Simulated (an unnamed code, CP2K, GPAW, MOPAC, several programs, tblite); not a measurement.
# SrCa3Se4 from cheap methods to r2SCAN

Aim: run SrCa3Se4 through methods of unlike cost and see what each gets.

Computed with MOPAC, tblite, CP2K, the unnamed code (versions at each run) (no spin polarisation, static lattice; gaps from single points on the cell relaxed beforehand with r²SCAN, unless a step's input says otherwise).

8 further runs of the same task are left out: 8 set aside as unsound or not needed.

## (1) Starting point

Symmetry: I4/mmm, No. 139, tetragonal system. Conventional cell: a = 6.034 Å, b = 6.034 Å, c = 12.033 Å, α = 90.00°, β = 90.00°, γ = 90.00°. Around Sr (site symmetry 4/mmm) lie 6 Se at 3.02 to 3.08 Å. Se (site symmetry 4mm) is surrounded by 5 Ca at 2.93 to 3.02 Å and 1 Sr at 3.08 Å. Ca (site symmetry -4m2) is surrounded by 6 Se at 3.01 to 3.02 Å. Se (site symmetry mmm) has 4 Ca at 3.01 to 3.02 Å and 2 Sr at 3.02 Å in its first shell of neighbours. Ca (site symmetry 4/mmm) has 6 Se at 2.93 to 3.02 Å in its first shell of neighbours.

Coordinates:

```xyz
8
Lattice="-3.0170 3.0170 6.0165 3.0170 -3.0170 6.0165 3.0170 3.0170 -6.0165" Properties=species:S:1:pos:R:3 pbc="T T T"
Sr    0.0000    0.0000    0.0000
Se    0.0000    0.0000    8.9497
Ca    3.0170    0.0000    3.0083
Se    3.0170    0.0000    0.0000
Ca    0.0000    0.0000    6.0165
Se    0.0000    0.0000    3.0834
Ca    0.0000    3.0170    3.0083
Se    0.0000    3.0170    0.0000
```

The structure type (ordered alloy on rocksalt lattice) is imposed and need not be the compound's stable one.

**Question.** The methods are PM6, PM7, GFN1-xTB (tblite), GFN2-xTB (tblite), PBE/DZVP, PBE/SZV, coarse PBE, PBE, r2SCAN. What gap does r2SCAN give on this cell, and which other methods (full PBE left aside) come nearest to r2SCAN and farthest in gap?

| quantity | value |
| --- | --- |
| r2SCAN | gap 2.56 eV, 27.38 Å³/atom, B₀ 50 GPa |
| gap: nearest and farthest of the other methods | PBE/DZVP (-0.38 eV), GFN2-xTB (tblite) (-0.72 eV) |

**Reading.** Among the 5 methods compared for the gap (full PBE left aside), PBE/DZVP is nearest to r2SCAN and GFN2-xTB (tblite) farthest. A minimal basis or a coarse cutoff and mesh shifts results by its own error, so closeness to r2SCAN can be chance. Cluster runs see only the k-points that fold onto the zone centre, so their gaps can miss the band edges. GFN1-xTB (tblite), PM7 ended in an unphysical state and are left out of the comparison. No volume is given for PM6, GFN2-xTB (tblite), PBE/SZV, coarse PBE, which can hide a larger miss. CPU: 66 s (r2SCAN). r2SCAN is a yardstick, not the truth: it usually gives gaps below the measured ones.

Hardware used for the timed runs behind this: 1 to 2 threads of Arm Neoverse V2. The hosts were shared, and the unnamed code was a development build.
